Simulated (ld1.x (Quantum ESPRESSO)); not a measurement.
# Pseudopotential generation for Si: RRKJ, PBEsol, part 2 of 2

Task: generate the file, and judge it by its errors in other configurations, its logarithmic derivatives, its ghosts and its cutoff.

ld1.x (Quantum ESPRESSO) 7.5; PBEsol, scalar-relativistic. Earlier steps stand in the parts before.

## (3) Testing the new file in other configurations

Si.test.in

```
 &input
   title='Si', zed=14., rel=1, dft='PBESOL', iswitch=2,
   config='[Ne] 3s2 3p2 3d-2'
 /
 &test
   file_pseudo='Si.UPF', nconf=8,
   configts(1)='2s2 2p6 3s2 3p2',
   configts(2)='2s2 2p6 3s2 3p1',
   configts(3)='2s2 2p6 3s2 3p0',
   configts(4)='2s2 2p6 3s1 3p0',
   configts(5)='2s2 2p6 3s0 3p4',
   configts(6)='2s2 2p6 3s1 3p2',
   configts(7)='2s2 2p6 3s2 3p1.5',
   configts(8)='2s2 2p6 3s2 3p2.3'
 /
```

Started as:

```console
$ ld1.x < Si.test.in > Si.test.out
```

Si.test.out, the pseudopotential blocks, each with the warnings that came before it:

```text
     Warning: convergence not achieved
     ---------------------- Testing the pseudopotential ----------------------

     Si
     scalar relativistic calculation

     atomic number is 14.00   valence charge is 12.00
     dft =PBESOL   lsd =0 sic =0 latt =0  beta=0.20 tr2=1.0E-14
     mesh =1141 r(mesh) = 100.57892 xmin = -7.00 dx = 0.01250

     n l     nl             e AE (Ry)        e PS (Ry)    De AE-PS (Ry)
     1 0     2S   1( 2.00)      -10.22571      -10.22576        0.00005
     2 1     2P   1( 6.00)       -7.01359       -7.01366        0.00007
     2 0     3S   1( 2.00)       -0.79147       -0.79245        0.00098
     3 1     3P   1( 2.00)       -0.29819       -0.29589       -0.00230

     eps = 1.0E-13  iter =201

     Etot =    -578.597829 Ry,    -289.298915 Ha,   -7872.224505 eV
     Etotps =  -201.724693 Ry,    -100.862347 Ha,   -2744.604269 eV

     Ekin =     151.405439 Ry,      75.702719 Ha,    2059.975938 eV
     Encl =    -454.401146 Ry,    -227.200573 Ha,   -6182.442549 eV
     Ehrt =     143.805411 Ry,      71.902706 Ha,    1956.572292 eV
     Ecxc =     -22.129434 Ry,     -11.064717 Ha,    -301.086292 eV
     Epseu=     -20.404963 Ry,     -10.202481 Ha,    -277.623658 eV

     ---------------------- End of pseudopotential test ----------------------

     ---------------------- Testing the pseudopotential ----------------------

     Si
     scalar relativistic calculation

     atomic number is 14.00   valence charge is 12.00
     dft =PBESOL   lsd =0 sic =0 latt =0  beta=0.20 tr2=1.0E-14
     mesh =1141 r(mesh) = 100.57892 xmin = -7.00 dx = 0.01250

     n l     nl             e AE (Ry)        e PS (Ry)    De AE-PS (Ry)
     1 0     2S   1( 2.00)      -10.92337      -10.92027       -0.00309
     2 1     2P   1( 6.00)       -7.71235       -7.70886       -0.00349
     2 0     3S   1( 2.00)       -1.39551       -1.39519       -0.00032
     3 1     3P   1( 1.00)       -0.85454       -0.85019       -0.00435

     eps = 7.9E-15  iter =121

     Etot =    -578.030952 Ry,    -289.015476 Ha,   -7864.511746 eV
     Etotps =  -201.161083 Ry,    -100.580542 Ha,   -2736.935964 eV
     dEtot_ae =       0.566877 Ry
     dEtot_ps =       0.563610 Ry,   Delta E=       0.003267 Ry

     Ekin =     150.592499 Ry,      75.296250 Ha,    2048.915328 eV
     Encl =    -445.955309 Ry,    -222.977654 Ha,   -6067.531078 eV
     Ehrt =     136.075321 Ry,      68.037661 Ha,    1851.399065 eV
     Ecxc =     -21.669105 Ry,     -10.834552 Ha,    -294.823192 eV
     Epseu=     -20.204490 Ry,     -10.102245 Ha,    -274.896087 eV

     ---------------------- End of pseudopotential test ----------------------

     ---------------------- Testing the pseudopotential ----------------------

     Si
     scalar relativistic calculation

     atomic number is 14.00   valence charge is 12.00
     dft =PBESOL   lsd =0 sic =0 latt =0  beta=0.20 tr2=1.0E-14
     mesh =1141 r(mesh) = 100.57892 xmin = -7.00 dx = 0.01250

     n l     nl             e AE (Ry)        e PS (Ry)    De AE-PS (Ry)
     1 0     2S   1( 2.00)      -11.79060      -11.78315       -0.00745  !
     2 1     2P   1( 6.00)       -8.58182       -8.57318       -0.00865  !
     2 0     3S   1( 2.00)       -2.09391       -2.09213       -0.00178
     3 1     3P   1( 0.00)       -1.50483       -1.49782       -0.00701  !

     eps = 8.1E-15  iter =125

     Etot =    -576.857661 Ry,    -288.428831 Ha,   -7848.548313 eV
     Etotps =  -199.993343 Ry,     -99.996672 Ha,   -2721.048057 eV
     dEtot_ae =       1.740168 Ry
     dEtot_ps =       1.731350 Ry,   Delta E=       0.008818 Ry

     Ekin =     149.068078 Ry,      74.534039 Ha,    2028.174530 eV
     Encl =    -435.348863 Ry,    -217.674432 Ha,   -5923.223033 eV
     Ehrt =     127.281498 Ry,      63.640749 Ha,    1731.753007 eV
     Ecxc =     -21.120289 Ry,     -10.560144 Ha,    -287.356166 eV
     Epseu=     -19.873768 Ry,      -9.936884 Ha,    -270.396395 eV

     ---------------------- End of pseudopotential test ----------------------

     Warning: convergence not achieved
     ---------------------- Testing the pseudopotential ----------------------

     Si
     scalar relativistic calculation

     atomic number is 14.00   valence charge is 12.00
     dft =PBESOL   lsd =0 sic =0 latt =0  beta=0.20 tr2=1.0E-14
     mesh =1141 r(mesh) = 100.57892 xmin = -7.00 dx = 0.01250

     n l     nl             e AE (Ry)        e PS (Ry)    De AE-PS (Ry)
     1 0     2S   1( 2.00)      -12.89825      -12.89143       -0.00682  !
     2 1     2P   1( 6.00)       -9.69133       -9.68314       -0.00819  !
     2 0     3S   1( 1.00)       -2.89271       -2.89120       -0.00150
     3 1     3P   1( 0.00)       -2.25619       -2.24738       -0.00881  !

     eps = 3.8E-13  iter =201

     Etot =    -574.366136 Ry,    -287.183068 Ha,   -7814.649383 eV
     Etotps =  -197.503407 Ry,     -98.751703 Ha,   -2687.170741 eV
     dEtot_ae =       4.231693 Ry
     dEtot_ps =       4.221286 Ry,   Delta E=       0.010407 Ry

     Ekin =     147.908598 Ry,      73.954299 Ha,    2012.398994 eV
     Encl =    -421.637869 Ry,    -210.818935 Ha,   -5736.675461 eV
     Ehrt =     116.999337 Ry,      58.499669 Ha,    1591.857078 eV
     Ecxc =     -20.461664 Ry,     -10.230832 Ha,    -278.395121 eV
     Epseu=     -20.311808 Ry,     -10.155904 Ha,    -276.356231 eV

     ---------------------- End of pseudopotential test ----------------------

     ---------------------- Testing the pseudopotential ----------------------

     Si
     scalar relativistic calculation

     atomic number is 14.00   valence charge is 12.00
     dft =PBESOL   lsd =0 sic =0 latt =0  beta=0.20 tr2=1.0E-14
     mesh =1141 r(mesh) = 100.57892 xmin = -7.00 dx = 0.01250

     n l     nl             e AE (Ry)        e PS (Ry)    De AE-PS (Ry)
     1 0     2S   1( 2.00)      -10.46116      -10.46899        0.00783  !
     2 1     2P   1( 6.00)       -7.24706       -7.25623        0.00917  !
     2 0     3S   1( 0.00)       -0.89550       -0.89843        0.00293
     3 1     3P   1( 4.00)       -0.38013       -0.37877       -0.00136

     eps = 9.9E-15  iter =107

     Etot =    -577.588223 Ry,    -288.794112 Ha,   -7858.488120 eV
     Etotps =  -200.707472 Ry,    -100.353736 Ha,   -2730.764274 eV
     dEtot_ae =       1.009606 Ry
     dEtot_ps =       1.017221 Ry,   Delta E=      -0.007615 Ry

     Ekin =     152.866635 Ry,      76.433317 Ha,    2079.856521 eV
     Encl =    -451.429049 Ry,    -225.714525 Ha,   -6142.005111 eV
     Ehrt =     141.454805 Ry,      70.727402 Ha,    1924.590667 eV
     Ecxc =     -21.970982 Ry,     -10.985491 Ha,    -298.930439 eV
     Epseu=     -21.628881 Ry,     -10.814440 Ha,    -294.275913 eV

     ---------------------- End of pseudopotential test ----------------------

     ---------------------- Testing the pseudopotential ----------------------

     Si
     scalar relativistic calculation

     atomic number is 14.00   valence charge is 12.00
     dft =PBESOL   lsd =0 sic =0 latt =0  beta=0.20 tr2=1.0E-14
     mesh =1141 r(mesh) = 100.57892 xmin = -7.00 dx = 0.01250

     n l     nl             e AE (Ry)        e PS (Ry)    De AE-PS (Ry)
     1 0     2S   1( 2.00)      -11.04069      -11.04221        0.00152
     2 1     2P   1( 6.00)       -7.82855       -7.83041        0.00186
     2 0     3S   1( 1.00)       -1.44883       -1.44988        0.00104
     3 1     3P   1( 2.00)       -0.90079       -0.89736       -0.00343

     eps = 5.9E-15  iter =108

     Etot =    -577.486398 Ry,    -288.743199 Ha,   -7857.102712 eV
     Etotps =  -200.612269 Ry,    -100.306135 Ha,   -2729.468970 eV
     dEtot_ae =       1.111431 Ry
     dEtot_ps =       1.112424 Ry,   Delta E=      -0.000993 Ry

     Ekin =     151.389585 Ry,      75.694792 Ha,    2059.760229 eV
     Encl =    -444.468609 Ry,    -222.234304 Ha,   -6047.303493 eV
     Ehrt =     134.920607 Ry,      67.460304 Ha,    1835.688381 eV
     Ecxc =     -21.582056 Ry,     -10.791028 Ha,    -293.638837 eV
     Epseu=     -20.871796 Ry,     -10.435898 Ha,    -283.975250 eV

     ---------------------- End of pseudopotential test ----------------------

     ---------------------- Testing the pseudopotential ----------------------

     Si
     scalar relativistic calculation

     atomic number is 14.00   valence charge is 12.00
     dft =PBESOL   lsd =0 sic =0 latt =0  beta=0.20 tr2=1.0E-14
     mesh =1141 r(mesh) = 100.57892 xmin = -7.00 dx = 0.01250

     n l     nl             e AE (Ry)        e PS (Ry)    De AE-PS (Ry)
     1 0     2S   1( 2.00)      -10.55105      -10.54964       -0.00141
     2 1     2P   1( 6.00)       -7.33935       -7.33779       -0.00156
     2 0     3S   1( 2.00)       -1.07904       -1.07936        0.00032
     3 1     3P   1( 1.50)       -0.56219       -0.55891       -0.00328

     eps = 6.2E-15  iter = 97

     Etot =    -578.384058 Ry,    -289.192029 Ha,   -7869.315998 eV
     Etotps =  -201.512304 Ry,    -100.756152 Ha,   -2741.714568 eV
     dEtot_ae =       0.213771 Ry
     dEtot_ps =       0.212389 Ry,   Delta E=       0.001382 Ry

     Ekin =     151.083073 Ry,      75.541537 Ha,    2055.589928 eV
     Encl =    -450.474395 Ry,    -225.237197 Ha,   -6129.016376 eV
     Ehrt =     140.113468 Ry,      70.056734 Ha,    1906.340843 eV
     Ecxc =     -21.913980 Ry,     -10.956990 Ha,    -298.154883 eV
     Epseu=     -20.320470 Ry,     -10.160235 Ha,    -276.474079 eV

     ---------------------- End of pseudopotential test ----------------------

     ---------------------- Testing the pseudopotential ----------------------

     Si
     scalar relativistic calculation

     atomic number is 14.00   valence charge is 12.00
     dft =PBESOL   lsd =0 sic =0 latt =0  beta=0.20 tr2=1.0E-14
     mesh =1141 r(mesh) = 100.57892 xmin = -7.00 dx = 0.01250

     n l     nl             e AE (Ry)        e PS (Ry)    De AE-PS (Ry)
     1 0     2S   1( 2.00)      -10.05663      -10.05749        0.00086
     2 1     2P   1( 6.00)       -6.84437       -6.84530        0.00094
     2 0     3S   1( 2.00)       -0.63651       -0.63794        0.00143
     3 1     3P   1( 2.30)       -0.15663       -0.15491       -0.00172

     eps = 6.4E-15  iter =194

     Etot =    -578.665689 Ry,    -289.332845 Ha,   -7873.147788 eV
     Etotps =  -201.791955 Ry,    -100.895977 Ha,   -2745.519410 eV
     dEtot_ae =      -0.067860 Ry
     dEtot_ps =      -0.067262 Ry,   Delta E=      -0.000598 Ry

     Ekin =     151.521882 Ry,      75.760941 Ha,    2061.560228 eV
     Encl =    -456.431633 Ry,    -228.215816 Ha,   -6210.068726 eV
     Ehrt =     145.798156 Ry,      72.899078 Ha,    1983.684970 eV
     Ecxc =     -22.240169 Ry,     -11.120085 Ha,    -302.592920 eV
     Epseu=     -20.440191 Ry,     -10.220095 Ha,    -278.102962 eV

     ---------------------- End of pseudopotential test ----------------------
```

Energies count from the reference configuration 2s2 2p6 3s2 3p2; the error is all-electron less pseudo. A star marks tests that logged a warning. The frozen-core shift comes from a second all-electron run, not shown, with the core orbitals held at their reference shape; it is that run's ΔE less the relaxed one.

| valence configuration | charge | ΔE all-electron (eV) | error AE − PS (meV) | frozen-core shift (meV) |
| --- | --- | --- | --- | --- |
| 2s2 2p6 3s2 3p1 | +1 | 7.713 | +44 | 0.0 |
| 2s2 2p6 3s2 3p0 | +2 | 23.676 | +120 | 0.0 |
| 2s2 2p6 3s1 3p0 * | +3 | 57.575 | +142 | +0.1 |
| 2s2 2p6 3s0 3p4 | 0 | 13.736 | -104 | 0.0 |
| 2s2 2p6 3s1 3p2 | +1 | 15.122 | -14 | 0.0 |
| 2s2 2p6 3s2 3p1.5 | +0.5 | 2.909 | +19 | 0.0 |
| 2s2 2p6 3s2 3p2.3 | -0.3 | -0.923 | -8.1 | 0.0 |

## (4) Scattering by logarithmic derivatives

Taken from the files of the generation run. The phase is arctan(r·u′/u) with u = r·R, unwrapped, with energies in Ry. A pole is an energy at which the radial function vanishes at the test radius. The pseudo phase is shifted by a multiple of π to meet the all-electron one at the reference energy. Levels narrower than the energy grid can be missing from the poles. The last column is the largest difference on the grid between −1 and +1 Ry.

| channel | radius (bohr) | reference (Ry) | poles AE | poles PS | window around the reference with phases within 0.05 rad (Ry) | largest difference near zero (rad) |
| --- | --- | --- | --- | --- | --- | --- |
| s | 0.85 | -10.23 | -5.78 | -5.78 | the whole range | 0.001 |
| p | 0.85 | -7.01 | -3.62 | -3.60 | the whole range | 0.004 |
| d | 0.85 | 0.50 | none | none | the whole range | 0.000 |

Phases (rad) along the scan:

| E (Ry) | p AE | p PS | s AE | s PS |
| --- | --- | --- | --- | --- |
| -12.00 | 0.965 | 0.966 | -0.302 | -0.302 |
| -11.52 | 0.911 | 0.913 | -0.575 | -0.575 |
| -11.04 | 0.843 | 0.845 | -0.804 | -0.804 |
| -10.56 | 0.754 | 0.756 | -0.982 | -0.982 |
| -10.08 | 0.633 | 0.636 | -1.117 | -1.117 |
| -9.60 | 0.467 | 0.469 | -1.220 | -1.220 |
| -9.12 | 0.236 | 0.238 | -1.299 | -1.299 |
| -8.64 | -0.064 | -0.062 | -1.362 | -1.362 |
| -8.16 | -0.400 | -0.399 | -1.413 | -1.413 |
| -7.68 | -0.708 | -0.707 | -1.456 | -1.456 |
| -7.20 | -0.947 | -0.947 | -1.491 | -1.491 |
| -6.72 | -1.122 | -1.122 | -1.522 | -1.522 |
| -6.24 | -1.249 | -1.248 | -1.548 | -1.548 |
| -5.76 | -1.343 | -1.342 | -1.572 | -1.572 |
| -5.28 | -1.414 | -1.414 | -1.592 | -1.593 |
| -4.80 | -1.471 | -1.470 | -1.611 | -1.611 |
| -4.32 | -1.517 | -1.516 | -1.628 | -1.629 |
| -3.84 | -1.555 | -1.554 | -1.644 | -1.645 |
| -3.36 | -1.588 | -1.586 | -1.659 | -1.659 |
| -2.88 | -1.616 | -1.614 | -1.673 | -1.673 |
| -2.40 | -1.641 | -1.639 | -1.686 | -1.686 |
| -1.92 | -1.664 | -1.661 | -1.699 | -1.699 |
| -1.44 | -1.684 | -1.681 | -1.711 | -1.711 |
| -0.96 | -1.703 | -1.700 | -1.722 | -1.723 |
| -0.48 | -1.721 | -1.718 | -1.734 | -1.734 |
| 0.00 | -1.738 | -1.734 | -1.745 | -1.746 |
| 0.48 | -1.754 | -1.750 | -1.756 | -1.757 |
| 0.96 | -1.770 | -1.766 | -1.767 | -1.768 |
| 1.44 | -1.786 | -1.780 | -1.778 | -1.779 |
| 1.92 | -1.801 | -1.795 | -1.789 | -1.790 |
| 2.40 | -1.816 | -1.810 | -1.800 | -1.801 |
| 2.88 | -1.832 | -1.825 | -1.811 | -1.813 |
| 3.36 | -1.847 | -1.840 | -1.823 | -1.824 |
| 3.84 | -1.864 | -1.855 | -1.834 | -1.836 |
| 4.32 | -1.880 | -1.871 | -1.846 | -1.849 |
| 4.80 | -1.897 | -1.887 | -1.859 | -1.862 |

## (5) Plane-wave convergence, by spherical Bessel functions

This step uses the generator's waves and projectors in a separate script. Basis: spherical Bessel functions vanishing at 20 bohr, q² up to the cutoff; potential fixed at the reference.

Even at 400 Ry an occupied level stays 6 mRy from its reference, so no cutoffs are read. The ghost test is not conclusive.

## (6) What came out

This closing draws on all 2 parts.

```
                                                quantity                                                          value
                                                 cutoffs                                                 not determined
                                            bound ghosts                                                 not determined
                       largest miss of a reference level                                                    31 meV (3p)
                            largest test error (AE − PS)  +142 meV, for 2s2 2p6 3s1 3p0 (one of 2 tests with a warning)
largest phase difference near zero energy, channels read                                                      0.004 rad
```

Already in the reference configuration the 3p level is off by 31 meV; it has no partial wave or projector of its own. The worst unpolarised test, 2s2 2p6 3s1 3p0, is off by 142 meV on 57.6 eV; by total energies transferability rates as fair for so large an energy. That test lies far up in energy; among those under 40 eV, nearer to bonding, the largest error is 120 meV. Freezing the core alone would shift it much less, so the error comes from the pseudisation. Even at 400 Ry an occupied level stays 6 mRy from its reference, so no cutoffs are read. Ghosts could not be judged. Near zero energy the phases of the channels with partial waves agree within 0.004 rad. All of this concerns the isolated atom, not yet a solid.

Time and hardware: the run behind this took 5.6 s on one thread of Arm Neoverse V1. The machine was shared, so the time is rough.
